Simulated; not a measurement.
# An O vacancy in perovskite LaGaO3, 39 atoms, charge 0

How high is the barrier for this jump? The start is relaxed, a band joins it to the far end, and PBEsol and HSE06 are the levels used.

Method: density functional theory, PAW datasets, plane waves.

**1. Starting point**

39 atoms (8 La, 8 Ga, 23 O); a = 7.729 Å, b = 7.729 Å, c = 7.729 Å, α = 90.00°, β = 90.00°, γ = 90.00°. All atoms were shaken off their sites by about 0.02 Å along each axis. Defect site 1: (0.250, 0.250, 0.500).

Steps to follow: (2) PBEsol relaxation at the single k point (¼, ¼, ¼), on 1 × NVIDIA GB200 with 8 threads of Arm Neoverse-V2; (3) HSE06 single point at the single k point (¼, ¼, ¼), on 1 × NVIDIA GB200 with 8 threads of Arm Neoverse-V2; (4) PBEsol band at the single k point (¼, ¼, ¼), on 1 × NVIDIA GB200 with 8 threads of Arm Neoverse-V2; (5) HSE06 single point at the single k point (¼, ¼, ¼), on 1 × NVIDIA GB200 with 8 threads of Arm Neoverse-V2.

**2. Relaxing the atoms with PBEsol**

in.yaml

```yaml
crystal:
  lattice:
    - [7.729308, 0.000000, 0.000000]
    - [0.000000, 7.729308, 0.000000]
    - [0.000000, 0.000000, 7.729308]
  atoms:
    - { symbol: La, position: [0.002876, 0.002051, 0.001670] }
    - { symbol: La, position: [0.003737, 0.003240, 0.500279] }
    - { symbol: La, position: [0.001121, 0.504208, 0.001709] }
    - { symbol: La, position: [0.000642, 0.499976, 0.501482] }
    - { symbol: La, position: [0.503885, 0.996239, 0.998415] }
    - { symbol: La, position: [0.497260, 0.001280, 0.497333] }
    - { symbol: La, position: [0.499878, 0.500776, 0.998322] }
    - { symbol: La, position: [0.496276, 0.500468, 0.497719] }
    - { symbol: Ga, position: [0.250300, 0.248952, 0.252040] }
    - { symbol: Ga, position: [0.249601, 0.247517, 0.753982] }
    - { symbol: Ga, position: [0.251670, 0.755977, 0.251556] }
    - { symbol: Ga, position: [0.247730, 0.752970, 0.749494] }
    - { symbol: Ga, position: [0.748692, 0.256749, 0.248552] }
    - { symbol: Ga, position: [0.749656, 0.251378, 0.743969] }
    - { symbol: Ga, position: [0.750130, 0.745704, 0.249044] }
    - { symbol: Ga, position: [0.751331, 0.753369, 0.749098] }
    - { symbol: O, position: [0.245666, 0.251706, 0.998866] }
    - { symbol: O, position: [0.249367, 0.753779, 0.000076] }
    - { symbol: O, position: [0.252835, 0.752039, 0.499493] }
    - { symbol: O, position: [0.749599, 0.250822, 0.999444] }
    - { symbol: O, position: [0.749330, 0.252963, 0.500638] }
    - { symbol: O, position: [0.750161, 0.752029, 0.002818] }
    - { symbol: O, position: [0.751901, 0.753035, 0.500748] }
    - { symbol: O, position: [0.002962, 0.254472, 0.248988] }
    - { symbol: O, position: [0.998340, 0.249830, 0.751914] }
    - { symbol: O, position: [0.996525, 0.749451, 0.250156] }
    - { symbol: O, position: [0.998174, 0.751453, 0.752766] }
    - { symbol: O, position: [0.502702, 0.253763, 0.250498] }
    - { symbol: O, position: [0.501915, 0.253205, 0.747668] }
    - { symbol: O, position: [0.497623, 0.751965, 0.252619] }
    - { symbol: O, position: [0.498628, 0.754130, 0.752117] }
    - { symbol: O, position: [0.247592, 0.998364, 0.252032] }
    - { symbol: O, position: [0.249239, 0.002585, 0.749772] }
    - { symbol: O, position: [0.254210, 0.497363, 0.248958] }
    - { symbol: O, position: [0.246873, 0.499653, 0.751692] }
    - { symbol: O, position: [0.748667, 0.001832, 0.247696] }
    - { symbol: O, position: [0.753057, 0.998270, 0.748145] }
    - { symbol: O, position: [0.751519, 0.497853, 0.248644] }
    - { symbol: O, position: [0.750460, 0.500843, 0.751050] }
  symmetry: { detect: false }
kpoints:
  mp_grid: { grid: [1, 1, 1], shift: [0.25, 0.25, 0.25] }
hamiltonian:
  xc: pbesol
scf:
  occupations: { method: fermi_dirac, width: 0.01 }
relax:
  f_tol: 0.03
  max_steps: 80
  escape_saddle: false
  adjacent_minimum: "off"
output:
  forces: true
  eigenvalues: true
  populations: true
```

Command:

```
$ dft run in.yaml --threads 8 --pin off --max-ram 118750MiB --runs-dir r --events-out ev --progress --plain --backend cuda --devices 0, --max-vram 170GiB
```

From the report of the run (the log itself wasn't saved):

```
                           item            value
                    plane waves             9045
                       k points                1
                          bands              204
                      electrons              330
SCF iterations of the last step                4
               free energy (eV)      -92181.9399
        E at zero smearing (eV)      -92181.9399
              Fermi energy (eV)           14.243
           largest force (eV/Å)  0.021 on atom 9
```

Run time: 6.1 s. Hardware: 1 × NVIDIA GB200 with 8 threads of Arm Neoverse-V2, shared host; peak host memory 1.7 GiB.

Recorded steps of the relaxation:

```
accepted step  energy change (eV)  largest force component (eV/Å)  SCF cycles
            1               0.000                           1.228           6
            2              -0.395                           0.425           9
            3              -0.505                           0.191           6
            4              -0.833                           0.545           8
            5              -1.241                           0.705           7
            6              -1.605                           0.540           6
            7              -2.044                           0.226           7
            8              -2.199                           0.246           7
            9              -2.238                           0.169           7
           10              -2.244                           0.108           5
           11              -2.249                           0.020           5
           12              -2.249                           0.020           4
```

Largest shifts, less the median shift:

```
atom  shift (Å)      dx      dy      dz
 O31      0.439   0.012  -0.295   0.325
 O30      0.420   0.016   0.332  -0.257
 O26      0.412   0.026  -0.312   0.268
 O27      0.411   0.014   0.209  -0.354
 O22      0.405   0.353   0.198  -0.017
 O37      0.395  -0.347   0.004  -0.188
 O36      0.387   0.325   0.000   0.209
 O38      0.381  -0.323   0.023  -0.201
```

The shell about the vacant site (Å):

```
atom  before (Å)  after (Å)  own shift (Å)
Ga10       1.963      1.764          0.203
 Ga9       1.917      1.783          0.140
 O28       2.745      2.549          0.373
 O32       2.731      2.588          0.380
 O29       2.731      2.599          0.388
 O33       2.717      2.618          0.353
 La2       2.695      2.718          0.112
 La8       2.715      2.746          0.133
```

Top filled level 13.065 eV, lowest empty level 15.422 eV: 2.36 eV apart at the single k point (¼, ¼, ¼).

**3. HSE06 single point**

in.yaml

```yaml
crystal:
  lattice:
    - [7.729308, 0.000000, 0.000000]
    - [0.000000, 7.729308, 0.000000]
    - [0.000000, 0.000000, 7.729308]
  atoms:
    - { symbol: La, position: [0.004674, 0.017015, 0.014116] }
    - { symbol: La, position: [0.994056, 0.008972, 0.509336] }
    - { symbol: La, position: [0.000584, 0.516511, 0.009792] }
    - { symbol: La, position: [0.996896, 0.511150, 0.515350] }
    - { symbol: La, position: [0.495216, 0.996559, 0.984707] }
    - { symbol: La, position: [0.498386, 0.987239, 0.489835] }
    - { symbol: La, position: [0.493357, 0.479702, 0.991585] }
    - { symbol: La, position: [0.506498, 0.495363, 0.484794] }
    - { symbol: Ga, position: [0.247218, 0.253176, 0.269376] }
    - { symbol: Ga, position: [0.248014, 0.251999, 0.728182] }
    - { symbol: Ga, position: [0.249385, 0.751610, 0.251535] }
    - { symbol: Ga, position: [0.250449, 0.750199, 0.749708] }
    - { symbol: Ga, position: [0.749892, 0.252327, 0.249917] }
    - { symbol: Ga, position: [0.749354, 0.251392, 0.749249] }
    - { symbol: Ga, position: [0.749265, 0.753450, 0.246675] }
    - { symbol: Ga, position: [0.748180, 0.751617, 0.753663] }
    - { symbol: O, position: [0.281198, 0.226482, 0.999329] }
    - { symbol: O, position: [0.209990, 0.777460, 0.000590] }
    - { symbol: O, position: [0.291575, 0.725121, 0.500582] }
    - { symbol: O, position: [0.713711, 0.225294, 0.999235] }
    - { symbol: O, position: [0.785286, 0.278807, 0.499929] }
    - { symbol: O, position: [0.795302, 0.779357, 0.000828] }
    - { symbol: O, position: [0.712794, 0.728837, 0.499104] }
    - { symbol: O, position: [0.999391, 0.286997, 0.216827] }
    - { symbol: O, position: [0.998015, 0.210419, 0.771953] }
    - { symbol: O, position: [0.999371, 0.710726, 0.285068] }
    - { symbol: O, position: [0.999493, 0.780110, 0.707180] }
    - { symbol: O, position: [0.499892, 0.221813, 0.286560] }
    - { symbol: O, position: [0.500529, 0.294807, 0.719711] }
    - { symbol: O, position: [0.499167, 0.796549, 0.219527] }
    - { symbol: O, position: [0.499585, 0.717672, 0.794328] }
    - { symbol: O, position: [0.207343, 0.001083, 0.280224] }
    - { symbol: O, position: [0.287376, 0.999458, 0.724793] }
    - { symbol: O, position: [0.287119, 0.502658, 0.228794] }
    - { symbol: O, position: [0.207099, 0.501352, 0.772360] }
    - { symbol: O, position: [0.790212, 0.003508, 0.274943] }
    - { symbol: O, position: [0.707613, 0.000460, 0.724027] }
    - { symbol: O, position: [0.709138, 0.502542, 0.222886] }
    - { symbol: O, position: [0.789507, 0.502467, 0.774863] }
  symmetry: { detect: false }
kpoints:
  mp_grid: { grid: [1, 1, 1], shift: [0.25, 0.25, 0.25] }
hamiltonian:
  xc: hse06
scf:
  occupations: { method: fermi_dirac, width: 0.01 }
output:
  forces: true
  eigenvalues: true
  populations: true
  eigenstates: { kpoints: [[0.25, 0.25, 0.25]], e_range: [-6.0, 6.0], localisation: true }
```

Command:

```
$ dft run in.yaml --threads 8 --pin off --max-ram 118750MiB --runs-dir r --events-out ev --progress --plain --backend cuda --devices 0, --max-vram 170GiB
```

Only the run's report was kept, not its log:

```
                   item            value
            plane waves             9045
               k points                1
                  bands              204
              electrons              330
         SCF iterations               21
   outer exchange loops                3
       free energy (eV)      -93397.6234
E at zero smearing (eV)      -93397.6234
      Fermi energy (eV)           14.536
   largest force (eV/Å)  0.119 on atom 9
```

It took 9.4 s on 1 × NVIDIA GB200 with 8 threads of Arm Neoverse-V2, shared host; peak host memory 2.3 GiB.

At the single k point (¼, ¼, ¼) the filled levels end at 12.765 eV and the empty ones begin at 16.306 eV, a spacing of 3.54 eV.

Frontier states and how far they spread:

```
level (eV)  spin  filling  atoms sharing it  main element  its share  largest atom
      0.00  both     2.00               9.7            Ga       0.43   Ga10 (0.21)
      3.54  both     0.00              13.6            Ga       0.44    Ga9 (0.17)
      3.84  both     0.00              15.6            La       0.53    La4 (0.15)
```

The largest force by HSE06 is 0.12 eV/Å, on Ga9: the geometry is not this level's minimum.

**4. Nudged elastic band for the jump**

Edit in.yaml of step 3 so:

```diff
@@ -49,9 +49,49 @@
 hamiltonian:
-  xc: hse06
+  xc: pbesol
 scf:
   occupations: { method: fermi_dirac, width: 0.01 }
-output:
-  forces: true
-  eigenvalues: true
-  populations: true
-  eigenstates: { kpoints: [[0.25, 0.25, 0.25]], e_range: [-6.0, 6.0], localisation: true }
+neb:
+  images: 5
+  f_tol: 0.06
+  max_iterations: 90
+  relax_end_points: true
+  final_atoms:
+    - { symbol: La, position: [0.004674, 0.017015, 0.014116] }
+    - { symbol: La, position: [0.994056, 0.008972, 0.509336] }
+    - { symbol: La, position: [0.000584, 0.516511, 0.009792] }
+    - { symbol: La, position: [0.996896, 0.511150, 0.515350] }
+    - { symbol: La, position: [0.495216, 0.996559, 0.984707] }
+    - { symbol: La, position: [0.498386, 0.987239, 0.489835] }
+    - { symbol: La, position: [0.493357, 0.479702, 0.991585] }
+    - { symbol: La, position: [0.506498, 0.495363, 0.484794] }
+    - { symbol: Ga, position: [0.247218, 0.253176, 0.269376] }
+    - { symbol: Ga, position: [0.248014, 0.251999, 0.728182] }
+    - { symbol: Ga, position: [0.249385, 0.751610, 0.251535] }
+    - { symbol: Ga, position: [0.250449, 0.750199, 0.749708] }
+    - { symbol: Ga, position: [0.749892, 0.252327, 0.249917] }
+    - { symbol: Ga, position: [0.749354, 0.251392, 0.749249] }
+    - { symbol: Ga, position: [0.749265, 0.753450, 0.246675] }
+    - { symbol: Ga, position: [0.748180, 0.751617, 0.753663] }
+    - { symbol: O, position: [0.281198, 0.226482, 0.999329] }
+    - { symbol: O, position: [0.209990, 0.777460, 0.000590] }
+    - { symbol: O, position: [0.291575, 0.725121, 0.500582] }
+    - { symbol: O, position: [0.713711, 0.225294, 0.999235] }
+    - { symbol: O, position: [0.785286, 0.278807, 0.499929] }
+    - { symbol: O, position: [0.795302, 0.779357, 0.000828] }
+    - { symbol: O, position: [0.712794, 0.728837, 0.499104] }
+    - { symbol: O, position: [0.999391, 0.286997, 0.216827] }
+    - { symbol: O, position: [0.998015, 0.210419, 0.771953] }
+    - { symbol: O, position: [0.999371, 0.710726, 0.285068] }
+    - { symbol: O, position: [0.999493, 0.780110, 0.707180] }
+    - { symbol: O, position: [0.250000, 0.250000, 0.500000] }
+    - { symbol: O, position: [0.500529, 0.294807, 0.719711] }
+    - { symbol: O, position: [0.499167, 0.796549, 0.219527] }
+    - { symbol: O, position: [0.499585, 0.717672, 0.794328] }
+    - { symbol: O, position: [0.207343, 0.001083, 0.280224] }
+    - { symbol: O, position: [0.287376, 0.999458, 0.724793] }
+    - { symbol: O, position: [0.287119, 0.502658, 0.228794] }
+    - { symbol: O, position: [0.207099, 0.501352, 0.772360] }
+    - { symbol: O, position: [0.790212, 0.003508, 0.274943] }
+    - { symbol: O, position: [0.707613, 0.000460, 0.724027] }
+    - { symbol: O, position: [0.709138, 0.502542, 0.222886] }
+    - { symbol: O, position: [0.789507, 0.502467, 0.774863] }
```

Command:

```
$ dft run in.yaml --threads 8 --pin off --max-ram 118750MiB --runs-dir r --events-out ev --progress --plain --backend cuda --devices 0, --max-vram 170GiB
```

Only the run's report was kept, not its log:

```
                           item             value
                    plane waves              9045
                       k points                 1
                          bands               204
                      electrons               330
SCF iterations of the last step                 6
               free energy (eV)       -92179.7575
        E at zero smearing (eV)       -92179.7575
              Fermi energy (eV)            14.536
           largest force (eV/Å)  0.033 on atom 14
```

Wall time 24 s (1 × NVIDIA GB200 with 8 threads of Arm Neoverse-V2, shared host); peak host memory 2 GiB.

Images of the final band:

```
image  path (Å)  energy (eV)  O28: x      y  z (Å)
    0      0.00        0.000   3.856  1.728  2.275
    1      0.54        0.343   3.678  1.788  2.596
    2      1.08        1.382   3.320  1.832  2.958
    3      1.61        2.197   2.944  1.888  3.288
    4      2.19        1.108   2.560  1.947  3.592
    5      2.76        0.200   2.099  2.044  3.802
    6      3.33       -0.020   1.743  2.159  3.869
```

At the highest image the nearest atoms to O28 are Ga9 at 1.83 Å, La6 at 2.28 Å, La8 at 2.30 Å, Ga10 at 2.54 Å, O32 at 2.65 Å.

The barrier read from these images is 2.20 eV, at the single k point (¼, ¼, ¼) in a cell of 39 atoms.

**5. Single point with HSE06**

in.yaml

```yaml
crystal:
  lattice:
    - [7.729308, 0.000000, 0.000000]
    - [0.000000, 7.729308, 0.000000]
    - [0.000000, 0.000000, 7.729308]
  atoms:
    - { symbol: La, position: [0.994970, 0.006038, 0.013260] }
    - { symbol: La, position: [0.996581, 0.013873, 0.511184] }
    - { symbol: La, position: [0.999774, 0.512267, 0.007816] }
    - { symbol: La, position: [0.996258, 0.511906, 0.512530] }
    - { symbol: La, position: [0.496689, 0.991227, 0.973443] }
    - { symbol: La, position: [0.504386, 0.983152, 0.486855] }
    - { symbol: La, position: [0.498539, 0.489323, 0.990326] }
    - { symbol: La, position: [0.506188, 0.505120, 0.496539] }
    - { symbol: Ga, position: [0.241548, 0.250601, 0.234737] }
    - { symbol: Ga, position: [0.249038, 0.253428, 0.726805] }
    - { symbol: Ga, position: [0.248507, 0.751679, 0.246575] }
    - { symbol: Ga, position: [0.248427, 0.752667, 0.747007] }
    - { symbol: Ga, position: [0.743352, 0.250223, 0.254103] }
    - { symbol: Ga, position: [0.748014, 0.251950, 0.753125] }
    - { symbol: Ga, position: [0.750231, 0.750170, 0.247562] }
    - { symbol: Ga, position: [0.752331, 0.751449, 0.750429] }
    - { symbol: O, position: [0.284503, 0.222084, 0.996929] }
    - { symbol: O, position: [0.219384, 0.783323, 0.996797] }
    - { symbol: O, position: [0.278720, 0.722545, 0.496086] }
    - { symbol: O, position: [0.717925, 0.224954, 0.006236] }
    - { symbol: O, position: [0.778499, 0.273792, 0.503371] }
    - { symbol: O, position: [0.783193, 0.771785, 0.999849] }
    - { symbol: O, position: [0.733118, 0.725288, 0.498607] }
    - { symbol: O, position: [0.999958, 0.293819, 0.236174] }
    - { symbol: O, position: [0.993136, 0.208919, 0.783157] }
    - { symbol: O, position: [0.999971, 0.702108, 0.270280] }
    - { symbol: O, position: [0.000101, 0.792219, 0.717906] }
    - { symbol: O, position: [0.380899, 0.244285, 0.425390] }
    - { symbol: O, position: [0.503206, 0.302828, 0.740769] }
    - { symbol: O, position: [0.499671, 0.798881, 0.223343] }
    - { symbol: O, position: [0.501027, 0.713420, 0.777324] }
    - { symbol: O, position: [0.196343, 0.999775, 0.272035] }
    - { symbol: O, position: [0.295749, 0.999287, 0.717284] }
    - { symbol: O, position: [0.288900, 0.502242, 0.218241] }
    - { symbol: O, position: [0.203715, 0.506693, 0.772938] }
    - { symbol: O, position: [0.791915, 0.999786, 0.275344] }
    - { symbol: O, position: [0.705329, 0.999177, 0.727818] }
    - { symbol: O, position: [0.702711, 0.500345, 0.228413] }
    - { symbol: O, position: [0.794376, 0.503723, 0.771595] }
  symmetry: { detect: false }
kpoints:
  mp_grid: { grid: [1, 1, 1], shift: [0.25, 0.25, 0.25] }
hamiltonian:
  xc: hse06
scf:
  occupations: { method: fermi_dirac, width: 0.01 }
output:
  forces: true
  eigenvalues: true
  populations: true
  eigenstates: { kpoints: [[0.25, 0.25, 0.25]], e_range: [-6.0, 6.0], localisation: true }
```

Command:

```
$ dft run in.yaml --threads 8 --pin off --max-ram 118750MiB --runs-dir r --events-out ev --progress --plain --backend cuda --devices 0, --max-vram 170GiB
```

Only the run's report was kept, not its log:

```
                   item             value
            plane waves              9045
               k points                 1
                  bands               204
              electrons               330
         SCF iterations                24
   outer exchange loops                 3
       free energy (eV)       -93394.9300
E at zero smearing (eV)       -93394.9300
      Fermi energy (eV)            14.836
   largest force (eV/Å)  0.270 on atom 28
```

Run time: 9.7 s. Hardware: 1 × NVIDIA GB200 with 8 threads of Arm Neoverse-V2, shared host; peak host memory 2.3 GiB.

The program warns that the k points sampled are too few to trust the gap.

Top filled level 14.095 eV, lowest empty level 15.577 eV: 1.48 eV apart at the single k point (¼, ¼, ¼).

The states next to the gap (eigenstates.tsv), from the top filled level:

```
level (eV)  spin  filling  atoms sharing it  main element  its share  largest atom
      0.00  both     2.00              12.8             O       0.43   Ga10 (0.20)
      1.48  both     0.00              13.4             O       0.46   Ga13 (0.15)
```

**6. What came out**

| level | time | top filled to lowest empty (eV) |
| --- | --- | --- |
| PBEsol, relaxation | 6.1 s (GPU) | 2.36 |
| HSE06 | 9.4 s (GPU) | 3.54 |
| HSE06, at the band's top | 9.7 s (GPU) | 1.48 |

| quantity | value |
| --- | --- |
| relaxation | 12 recorded steps, 2.25 eV gained |
| largest shift | 0.44 Å (O31) |
| barrier forwards, backwards | 2.20, 2.22 eV |
| jump | O by 2.68 Å |
| band iterations | 12 |
| top less start by HSE06 | 2.69 eV |

Relaxation gains 2.25 eV, with shifts up to 0.44 Å (O31). The PBEsol barrier is 2.20 eV forwards and 2.22 eV back, about 85 times kT at 300 K. The cell's size and k points aren't converged for it. The top is a first-order saddle. At the same k points, PBEsol gives a spacing 1.18 eV smaller than the 3.54 eV of HSE06. In a defect cell this spacing can involve defect levels, so it need not be the gap.
